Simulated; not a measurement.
# CuO2: energy against volume, part 2 of 2

The task, for CuO2: follow the energy without spin against volume.

DFT r2SCAN+U, scalar-relativistic, plane waves, PAW. Earlier steps stand in the parts before.

**6. V/V0 = 1.04, start: no spin polarisation**

Input file input.yaml:

```yaml
crystal:
  lattice:
    - [0.0, 2.4586740925, 2.4586740925]
    - [2.4586740925, 0.0, 2.4586740925]
    - [2.4586740925, 2.4586740925, 0.0]
  atoms:
    - { symbol: Cu, position: [0.0, 0.0, 0.0] }
    - { symbol: O, position: [0.25, 0.25, 0.25] }
    - { symbol: O, position: [0.75, 0.75, 0.75] }
basis:
  ecutwfc: 500
kpoints:
  mp_grid: { grid: [14, 14, 14] }
hamiltonian:
  xc: r2scan
  hubbard: { sites: [{ species: Cu, l: d, u_eff: 4.0 }] }
scf:
  occupations: { method: gaussian, width: 0.1 }
output:
  forces: true
  stress: true
  eigenvalues: true
  write_density: true
  write_potential: true
  elf: true
  volumetric_format: npy
```

The run is started by

```
> dft run input.yaml --threads 1 --pin off --max-ram 2560MiB --backend cpu --events-out ev --progress --plain --runs-dir out
```

What it wrote (excerpt; [...] marks lines left out):

```text
Warning: RAYON_NUM_THREADS=1 ignored (pool sized by the plan → 1); use --threads N
Cu: projections on atomic orbitals take those of the free atom [Ne] 3s2 3p6 3d10 4s1, of charge +0.00 (hamiltonian.pseudopotentials.projection_atoms); the dataset's partial waves leave at most 2.0e-6 of an orbital's norm unspanned inside its sphere
O: projections on atomic orbitals take those of the free atom [He] 2s2 2p4, of charge +0.00 (hamiltonian.pseudopotentials.projection_atoms); the dataset's partial waves leave at most 1.9e-8 of an orbital's norm unspanned inside its sphere
[...]
Pseudopotentials: kind: paw
Pseudopotential: Cu, paw, valence charge 19, recommended cutoff 500 eV (meta_gga), Cu.paw
Pseudopotential: O, paw, valence charge 6, recommended cutoff 500 eV (meta_gga), O.paw
Functional definition: r2SCAN
[...]
Crystal: 3 atoms, lattice volume = 29.726 Å³
[...]
SCF converged after 15 iterations
Free energy (F): -7761.016939 eV
[...]
E sigma→0 (E₀):  -7760.990141 eV
Entropy (-TS):   -0.053595 eV (-17.865 meV/atom)
Fermi energy:    8.117608 eV
[...]
--- Forces (eV/Å), atoms counted from 1 ---
  atom   1  Cu     0.00000000    -0.00000000    -0.00000000
  atom   2  O     -0.00000000     0.00000000     0.00000000
  atom   3  O      0.00000000    -0.00000000     0.00000000
[...]
--- Stress (GPa, compression-positive) ---
      -11.537663      -0.000000       0.000000
       -0.000000     -11.537663       0.000000
        0.000000       0.000000     -11.537663
  P = ⅓ Tr σ = -11.5377 GPa (-115.377 kbar)
--- Band table (eV; the first three rows and the last of 104) ---
  k-point 0: bands = ["-107.4110", "-63.2210", "-63.2210", "-63.2210", "-12.1188", "-8.6747", "2.3937", "2.3937", "2.3937", "4.4581", "4.4581", "7.2141", "7.2141", "7.2141", "7.9992", "7.9992", "7.9992", "14.3785", "21.0482", "21.0482"]
[...]
Occupation matrices written to <dir>
```

Wall time 9.8 s (1 thread of Intel Xeon Platinum 8559C (Emerald Rapids), shared host); peak memory 0.52 GiB.

The maps below are laid out on this run's own conventional cell (a, b, c = 4.917, 4.917, 4.917 Å).

Density in a lattice plane of the grid's cell (edges 4.92 and 4.92 Å, at 0.250 of the third edge), which holds O.

Ten even steps from ' ' (0.13 e/Å³) to '@' (7.03 e/Å³):
```
                                                
          ......                  ......        
        ::------::              ::------::      
      ..==##%%##==..          ..==##%%##==..    
      ::++%%@@%%++::          ::++%%@@%%++::    
      ..==##%%##==..          ..==##%%##==..    
        ::------::              ::------::      
          ......                  ......        
                                                
                                                
                                                
          ......                  ......        
        ::------::              ::------::      
      ..==##%%##==..          ..==##%%##==..    
      ::++%%@@%%++::          ::++%%@@%%++::    
      ..==##%%##==..          ..==##%%##==..    
        ::------::              ::------::      
          ......                  ......        
                                                
                                                
```
Columns run along the first of these edges and rows up along the second, over one cell in 24 and 20 even steps from the bottom left corner. Atoms in the plane (fractional): O at (0.25, 0.25), O at (0.75, 0.75), O at (0.25, 0.75), O at (0.75, 0.25).

ELF in the same plane.

Ten even steps from ' ' (0.07) to '@' (0.81):
```
      ..::------::..          ..::------::..    
    ::++##%%%%%%##++::      ::++##%%%%%%##++::  
  ..==%%@@@@@@@@@@%%==..  ..==%%@@@@@@@@@@%%++..
  ..**@@@@%%##%%@@@@**..  ..**@@@@%%##%%@@@@**..
  ::##@@@@**++**@@@@##::  ::##@@@@**++**@@@@##::
  ..**@@@@%%##%%@@@@**..  ..**@@@@%%##%%@@@@**..
  ..++%%@@@@@@@@@@%%==..  ..==%%@@@@@@@@@@%%==..
    ::++##%%%%%%##++::      ::++##%%%%%%##++::  
      ..::------::..          ..::------::..    
                                                
      ..::------::..          ..::------::..    
    ::++##%%%%%%##++::      ::++##%%%%%%##++::  
  ..==%%@@@@@@@@@@%%++..  ..==%%@@@@@@@@@@%%==..
  ..**@@@@%%##%%@@@@**..  ..**@@@@%%##%%@@@@**..
  ::##@@@@**++**@@@@##::  ::##@@@@**++**@@@@##::
  ..**@@@@%%##%%@@@@**..  ..**@@@@%%##%%@@@@**..
  ..==%%@@@@@@@@@@%%==..  ..++%%@@@@@@@@@@%%==..
    ::++##%%%%%%##++::      ::++##%%%%%%##++::  
      ..::------::..          ..::------::..    
                                                
```
Columns run along the first of these edges and rows up along the second, over one cell in 24 and 20 even steps from the bottom left corner. Atoms in the plane (fractional): O at (0.25, 0.25), O at (0.75, 0.75), O at (0.25, 0.75), O at (0.75, 0.25).

Both are smooth fields of the valence electrons: close to the nuclei they are not physical.

Maxima of ELF outside the ion cores: 0.83 in the shell around O, 0.6 Å from O.

Result: -2586.9967 eV/atom at zero smearing, pressure -11.54 GPa and no gap on the mesh. The log warns that the count of filled bands differs between k-points.

**7. V/V0 = 1.1, start: no spin polarisation**

Edit input.yaml of step 6 so:

```diff
@@ -2,5 +2,5 @@
   lattice:
-    - [0.0, 2.4586740925, 2.4586740925]
-    - [2.4586740925, 0.0, 2.4586740925]
-    - [2.4586740925, 2.4586740925, 0.0]
+    - [0.0, 2.5050750814, 2.5050750814]
+    - [2.5050750814, 0.0, 2.5050750814]
+    - [2.5050750814, 2.5050750814, 0.0]
   atoms:
@@ -22,5 +22 @@
   eigenvalues: true
-  write_density: true
-  write_potential: true
-  elf: true
-  volumetric_format: npy
```

The run is started by

```
> dft run input.yaml --threads 1 --pin off --max-ram 2560MiB --backend cpu --events-out ev --progress --plain --runs-dir out
```

What it wrote (excerpt; [...] marks lines left out):

```text
Warning: RAYON_NUM_THREADS=1 ignored (pool sized by the plan → 1); use --threads N
Cu: projections on atomic orbitals take those of the free atom [Ne] 3s2 3p6 3d10 4s1, of charge +0.00 (hamiltonian.pseudopotentials.projection_atoms); the dataset's partial waves leave at most 2.0e-6 of an orbital's norm unspanned inside its sphere
O: projections on atomic orbitals take those of the free atom [He] 2s2 2p4, of charge +0.00 (hamiltonian.pseudopotentials.projection_atoms); the dataset's partial waves leave at most 1.9e-8 of an orbital's norm unspanned inside its sphere
[...]
[... 4 set-up lines as earlier in the session ...]
[...]
Crystal: 3 atoms, lattice volume = 31.441 Å³
[...]
SCF converged after 16 iterations
Free energy (F): -7760.858846 eV
[...]
E sigma→0 (E₀):  -7760.831375 eV
Entropy (-TS):   -0.054943 eV (-18.314 meV/atom)
Fermi energy:    7.165134 eV
[...]
--- Forces (eV/Å), atoms counted from 1 ---
  atom   1  Cu     0.00000000    -0.00000000    -0.00000000
  atom   2  O     -0.00000000     0.00000000     0.00000000
  atom   3  O      0.00000000    -0.00000000     0.00000000
[...]
--- Stress (GPa, compression-positive) ---
      -17.617387      -0.000000       0.000000
       -0.000000     -17.617387       0.000000
       -0.000000      -0.000000     -17.617387
  P = ⅓ Tr σ = -17.6174 GPa (-176.174 kbar)
--- Band table (eV; the first three rows and the last of 104) ---
  k-point 0: bands = ["-108.1526", "-63.9649", "-63.9649", "-63.9649", "-12.6243", "-9.5654", "1.8436", "1.8436", "1.8436", "3.7173", "3.7173", "6.3471", "6.3471", "6.3471", "7.0387", "7.0387", "7.0387", "13.0230", "19.9478", "19.9478"]
[...]
Occupation matrices written to <dir>
```

Wall time 9.2 s (1 thread of Intel Xeon Platinum 8559C (Emerald Rapids), shared host); peak memory 0.52 GiB.

Result: -2586.9438 eV/atom at zero smearing, pressure -17.62 GPa and no gap on the mesh. The log warns that the count of filled bands differs between k-points.

**8. V/V0 = 1.18, start: no spin polarisation**

Edit input.yaml of step 7 so:

```diff
@@ -2,5 +2,5 @@
   lattice:
-    - [0.0, 2.5050750814, 2.5050750814]
-    - [2.5050750814, 0.0, 2.5050750814]
-    - [2.5050750814, 2.5050750814, 0.0]
+    - [0.0, 2.5643886991, 2.5643886991]
+    - [2.5643886991, 0.0, 2.5643886991]
+    - [2.5643886991, 2.5643886991, 0.0]
   atoms:
```

The run is started by

```
> dft run input.yaml --threads 1 --pin off --max-ram 2560MiB --backend cpu --events-out ev --progress --plain --runs-dir out
```

What it wrote (excerpt; [...] marks lines left out):

```text
Warning: RAYON_NUM_THREADS=1 ignored (pool sized by the plan → 1); use --threads N
Cu: projections on atomic orbitals take those of the free atom [Ne] 3s2 3p6 3d10 4s1, of charge +0.00 (hamiltonian.pseudopotentials.projection_atoms); the dataset's partial waves leave at most 2.0e-6 of an orbital's norm unspanned inside its sphere
O: projections on atomic orbitals take those of the free atom [He] 2s2 2p4, of charge +0.00 (hamiltonian.pseudopotentials.projection_atoms); the dataset's partial waves leave at most 1.9e-8 of an orbital's norm unspanned inside its sphere
[...]
[... 4 set-up lines as earlier in the session ...]
[...]
Crystal: 3 atoms, lattice volume = 33.727 Å³
[...]
SCF converged after 17 iterations
Free energy (F): -7760.567278 eV
[...]
E sigma→0 (E₀):  -7760.539107 eV
Entropy (-TS):   -0.056342 eV (-18.781 meV/atom)
Fermi energy:    6.050950 eV
[...]
--- Forces (eV/Å), atoms counted from 1 ---
  atom   1  Cu     0.00000000     0.00000000    -0.00000000
  atom   2  O     -0.00000000    -0.00000000     0.00000000
  atom   3  O      0.00000000     0.00000000     0.00000000
[...]
--- Stress (GPa, compression-positive) ---
      -22.778954       0.000000       0.000000
        0.000000     -22.778954      -0.000000
       -0.000000      -0.000000     -22.778954
  P = ⅓ Tr σ = -22.7790 GPa (-227.790 kbar)
--- Band table (eV; the first three rows and the last of 104) ---
  k-point 0: bands = ["-109.0185", "-64.8345", "-64.8345", "-64.8345", "-13.2307", "-10.6047", "1.1949", "1.1949", "1.1949", "2.8478", "2.8478", "5.3314", "5.3314", "5.3314", "5.9158", "5.9158", "5.9158", "11.4490", "18.6408", "18.6408"]
[...]
Occupation matrices written to <dir>
```

Run time: 9.6 s. Hardware: 1 thread of Intel Xeon Platinum 8559C (Emerald Rapids), shared host; peak memory 0.54 GiB.

Result: -2586.8464 eV/atom at zero smearing, pressure -22.78 GPa and no gap on the mesh. The log warns that the count of filled bands differs between k-points.

**9. The sweep of the volume side by side**

The cell is scaled evenly at fixed fractional positions; V0 is the volume of the base cell. Start: no spin polarisation.

```csv
V/V0,energy above the lowest (meV/atom),pressure (GPa)
0.80,221,54.1
0.86,77.9,28.1
0.92,12.4,9.9
0.96,0.00,1.0
1.00,6.50,-6.0
1.04,27.8,-11.5
1.10,80.8,-17.6
1.18,178,-22.8
```

**10. Outcome**

What follows sums up all 2 parts.

```
                                  quantity        value
lowest point, start “no spin polarisation”  V/V0 = 0.96
```

For the start “no spin polarisation” the lowest point lies at V/V0 = 0.96. The pressure passes through zero near V/V0 = 0.966, about 9.20 Å³/atom. The base cell is magnetic, so this curve without spin is not the ground state's. Spin polarisation is off in the runs that give these values; a magnetic solution could lie lower.
